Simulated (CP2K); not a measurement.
# CH5NOSi (SMILES O/C=N/[SiH3]) at GFN2-xTB

Aim: the vertical electron affinity of CH5NOSi at GFN2-xTB, from 2 runs. 

The results are computed with CP2K 2026.2.

4 further runs of the same task are left out: 2 that didn't finish, 2 set aside as unsound or not needed.

## Step 1: Starting point

CH5NOSi has 9 atoms, charge 0, and is taken as a singlet. As SMILES, `O/C=N/[SiH3]`. The coordinates come from a GFN2-xTB relaxation. This is one conformer, not always the lowest.

Bond lengths: O1–C2 1.329 Å, C2–N3 1.250 Å, N3–Si4 1.723 Å, O1–H5 0.971 Å, C2–H6 1.095 Å, Si4–H7 1.465 Å, Si4–H8 1.464 Å, Si4–H9 1.460 Å. Some angles: O1–C2–N3 122.2°, C2–N3–Si4 132.4°, O1–C2–H6 110.2°, N3–C2–H6 127.7°, C2–O1–H5 109.2°, N3–Si4–H7 111.5°, N3–Si4–H8 110.8°, N3–Si4–H9 102.3°, H7–Si4–H8 109.0°, H7–Si4–H9 111.6°.

## Step 2: Energy and forces at GFN2-xTB

molecule.inp reads:

```
&GLOBAL
  PROJECT molecule
  RUN_TYPE ENERGY_FORCE
  PRINT_LEVEL MEDIUM
&END GLOBAL

&FORCE_EVAL
  METHOD QUICKSTEP
  &DFT
    CHARGE 0
    MULTIPLICITY 1
    &QS
      METHOD XTB
      EPS_DEFAULT 1.0E-10
      &XTB
        GFN_TYPE TBLITE
        &TBLITE
          METHOD GFN2
        &END TBLITE
        CHECK_ATOMIC_CHARGES F
      &END XTB
    &END QS
    &POISSON
      PERIODIC NONE
      POISSON_SOLVER ANALYTIC
    &END POISSON
    &SCF
      SCF_GUESS ATOMIC
      EPS_SCF 1.0E-06
      MAX_SCF 150
      ADDED_MOS 2
      &DIAGONALIZATION
        ALGORITHM STANDARD
      &END DIAGONALIZATION
      &MIXING
        METHOD DIRECT_P_MIXING
        ALPHA 0.4
      &END MIXING
      &SMEAR ON
        METHOD FERMI_DIRAC
        ELECTRONIC_TEMPERATURE [K] 300
      &END SMEAR
    &END SCF
    &PRINT
      &MOMENTS
        PERIODIC F
        REFERENCE COM
        MAX_MOMENT 1
      &END MOMENTS
      &MO ON
        ENERGIES T
        OCCUPATION_NUMBERS T
        NDIGITS 6
        &EACH
          QS_SCF 0
        &END EACH
        ADD_LAST NUMERIC
      &END MO
      &HIRSHFELD OFF
      &END HIRSHFELD
    &END PRINT
  &END DFT
  &SUBSYS
    &CELL
      ABC [angstrom] 14.9 16.7 15.1
      PERIODIC NONE
    &END CELL
    &COORD
      O     -1.148870     2.128540     0.227990
      C     -0.647940     0.927270     0.496460
      N     -0.002630     0.271090    -0.349880
      Si     0.748250    -1.279020    -0.292590
      H     -0.926390     2.370690    -0.685360
      H     -0.888170     0.639570     1.524940
      H      1.750160    -1.350160     0.773260
      H     -0.247020    -2.331850    -0.081280
      H      1.362620    -1.376130    -1.613540
    &END COORD
    &TOPOLOGY
      &CENTER_COORDINATES
      &END CENTER_COORDINATES
    &END TOPOLOGY
  &END SUBSYS
  &PRINT
    &FORCES ON
    &END FORCES
  &END PRINT
&END FORCE_EVAL
```

Launch:

```
OMP_NUM_THREADS=1 cp2k.psmp -i molecule.inp > molecule.out 2>&1
```

Log:

```text
CP2K| version string:                                       CP2K version 2026.2
[...]
 GLOBAL| Method name                                                        CP2K
[...]
 GLOBAL| Run type                                                   ENERGY_FORCE
[...]
                             - Atoms:                                          9
[...]
                             - Spherical basis functions:                     26
[...]
 Number of electrons:                                                         24
[...]
  *** SCF run converged in    16 steps ***
[...]
  Fermi energy:                                                -0.27957843198937
[...]
 TB_DIPOLE| Moment [Debye]         -0.05118548       0.39366480      -0.38528567
 TB_DIPOLE| Derivative [a.u.]       0.00000000       0.00000000       0.00000000
[...]
 ENERGY| Total FORCE_EVAL ( QS ) energy [hartree]            -13.415700366511388
 FORCES| Atomic forces [hartree/bohr]
 FORCES|   Atom     x               y               z               |f|
 FORCES|      1 -2.42868368E-05 -6.72282142E-05  2.82860480E-04   2.91752522E-04
 FORCES|      2  2.28296072E-04  5.44245083E-05 -6.15447821E-04   6.58678332E-04
 FORCES|      3 -3.28344007E-04  2.35933002E-04  3.24467920E-04   5.18414506E-04
 FORCES|      4  1.35383850E-04 -6.47436244E-05 -1.58306736E-04   2.18131947E-04
 FORCES|      5  3.16079738E-06 -1.00312533E-04 -8.39749352E-05   1.30860172E-04
 FORCES|      6  3.57876844E-05 -4.86643652E-06  8.72977468E-05   9.44740026E-05
 FORCES|      7 -1.48792626E-05 -3.81306696E-05  2.67280237E-05   4.88848409E-05
 FORCES|      8 -2.60756332E-05 -1.15959549E-05 -3.31274222E-05   4.37244888E-05
 FORCES|      9 -9.04266397E-06 -3.48007823E-06  1.69502744E-04   1.69779448E-04
 FORCES| Sum    -5.18384164E-18  6.85351298E-17 -7.98243849E-17
 FORCES| Total atomic force                                       1.05336929E-16
[...]
```

Run time: 0.94 s. Hardware: 1 thread of Intel Xeon Platinum 8488C (Sapphire Rapids), shared host; peak memory 0.19 GiB.

## Step 3: The doublet anion, same level

qs.inp reads:

```
&GLOBAL
 PROJECT qs
 RUN_TYPE ENERGY_FORCE
 PRINT_LEVEL MEDIUM
&END GLOBAL

&FORCE_EVAL
 METHOD QUICKSTEP
 &DFT
  CHARGE -1
  MULTIPLICITY 2
  UNRESTRICTED_KOHN_SHAM T
  # Quickstep
  &QS
   METHOD XTB
   EPS_DEFAULT 1.0E-10
   &XTB
    GFN_TYPE TBLITE
    &TBLITE
     METHOD GFN2
    &END TBLITE
    CHECK_ATOMIC_CHARGES F
   &END XTB
  &END QS
  # cluster boundary conditions
  &POISSON
   PERIODIC NONE
   POISSON_SOLVER ANALYTIC
  &END POISSON
  &SCF
   SCF_GUESS ATOMIC
   EPS_SCF 1.0E-06
   MAX_SCF 150
   ADDED_MOS 2
   &DIAGONALIZATION
    ALGORITHM STANDARD
   &END DIAGONALIZATION
   &MIXING
    METHOD DIRECT_P_MIXING
    ALPHA 0.4
   &END MIXING
  &END SCF
  # extra output
  &PRINT
   &MOMENTS
    PERIODIC F
    REFERENCE COM
    MAX_MOMENT 1
   &END MOMENTS
   &MO ON
    ENERGIES T
    OCCUPATION_NUMBERS T
    NDIGITS 6
    &EACH
     QS_SCF 0
    &END EACH
    ADD_LAST NUMERIC
   &END MO
   &HIRSHFELD OFF
   &END HIRSHFELD
  &END PRINT
 &END DFT
 # atoms, cell and kinds
 &SUBSYS
  # box in angstrom
  &CELL
   ABC 14.9 16.7 15.1
   PERIODIC NONE
  &END CELL
  &COORD
   O     -1.148870     2.128540     0.227990
   C     -0.647940     0.927270     0.496460
   N     -0.002630     0.271090    -0.349880
   Si     0.748250    -1.279020    -0.292590
   H     -0.926390     2.370690    -0.685360
   H     -0.888170     0.639570     1.524940
   H      1.750160    -1.350160     0.773260
   H     -0.247020    -2.331850    -0.081280
   H      1.362620    -1.376130    -1.613540
  &END COORD
  &TOPOLOGY
   &CENTER_COORDINATES
   &END CENTER_COORDINATES
  &END TOPOLOGY
 &END SUBSYS
 &PRINT
  &FORCES ON
  &END FORCES
 &END PRINT
&END FORCE_EVAL
```

Launch:

```
OMP_NUM_THREADS=1 cp2k.psmp -i qs.inp -o qs.out
```

Log:

```text
CP2K| version string:                                       CP2K version 2026.2
[...]
 GLOBAL| Method name                                                        CP2K
[...]
 GLOBAL| Run type                                                   ENERGY_FORCE
[...]
                             - Atoms:                                          9
[...]
                             - Spherical basis functions:                     26
[...]
 Number of electrons:                                                         13
[...]
  *** SCF run converged in    21 steps ***
[...]
  Fermi energy:                                                 0.01274912799291
[...]
 TB_DIPOLE| Moment [Debye]         -0.45508714       1.54658472      -0.85991222
 TB_DIPOLE| Derivative [a.u.]       0.00000000       0.00000000       0.00000000
[...]
 ENERGY| Total FORCE_EVAL ( QS ) energy [hartree]            -13.534799919949974
 FORCES| Atomic forces [hartree/bohr]
 FORCES|   Atom     x               y               z               |f|
 FORCES|      1 -3.32266522E-02  7.68188936E-02 -1.37910665E-02   8.48253874E-02
 FORCES|      2 -1.20247787E-02 -2.71360008E-02  6.75081731E-02   7.37449067E-02
 FORCES|      3  6.27482857E-02 -7.50188859E-02 -6.47673655E-02   1.17302993E-01
 FORCES|      4 -2.74367140E-02  6.51747557E-02 -1.06378145E-02   7.15100353E-02
 FORCES|      5  2.43128808E-03 -6.78894084E-03  2.68134992E-03   7.69353734E-03
 FORCES|      6 -2.68557761E-03  2.83599939E-04  6.26254825E-03   6.81999022E-03
 FORCES|      7  8.98474086E-03 -1.11596370E-02  1.07862294E-02   1.79333714E-02
 FORCES|      8 -2.42267977E-03 -1.75262335E-02  6.06496806E-03   1.87035311E-02
 FORCES|      9  3.63208757E-03 -4.64755127E-03 -4.10702220E-03   7.18744908E-03
 FORCES| Sum    -1.90819582E-17  9.10729825E-17 -5.89805982E-17
 FORCES| Total atomic force                                       1.10168599E-16
[...]
```

Run time: 0.98 s. Hardware: 1 thread of Intel Xeon Platinum 8488C (Sapphire Rapids), shared host; peak memory 0.19 GiB.

## Step 4: Outcome

Level: GFN2-xTB.

```
                                                  quantity         value
                             singlet CH5NOSi: total energy  -13.41570 Eh
singlet CH5NOSi: dipole moment (from atomic charges alone)        0.55 D
                              singlet CH5NOSi: HOMO energy     -10.29 eV
                              singlet CH5NOSi: LUMO energy      -6.71 eV
                            singlet CH5NOSi: HOMO–LUMO gap       3.58 eV
                 singlet CH5NOSi: largest force on an atom    0.034 eV/Å
                               doublet anion: total energy  -13.53480 Eh
         doublet anion: HOMO energy (highest over α and β)       0.14 eV
          doublet anion: LUMO energy (lowest over α and β)       0.55 eV
                   doublet anion: largest force on an atom    6.032 eV/Å
         vertical electron affinity (to the doublet anion)      3.241 eV
```

A minimal valence basis can't be trusted even for the sign of an electron affinity. No empirical shift is applied, and without it xTB methods put this difference several eV too high. The dipole (singlet CH5NOSi) comes from point charges on the atoms alone, without atomic dipoles, so it is partial. The HOMO (doublet anion) lies at positive energy, 0.14 eV: the electron is unbound at this level or held by a compact basis; values depend on the basis.
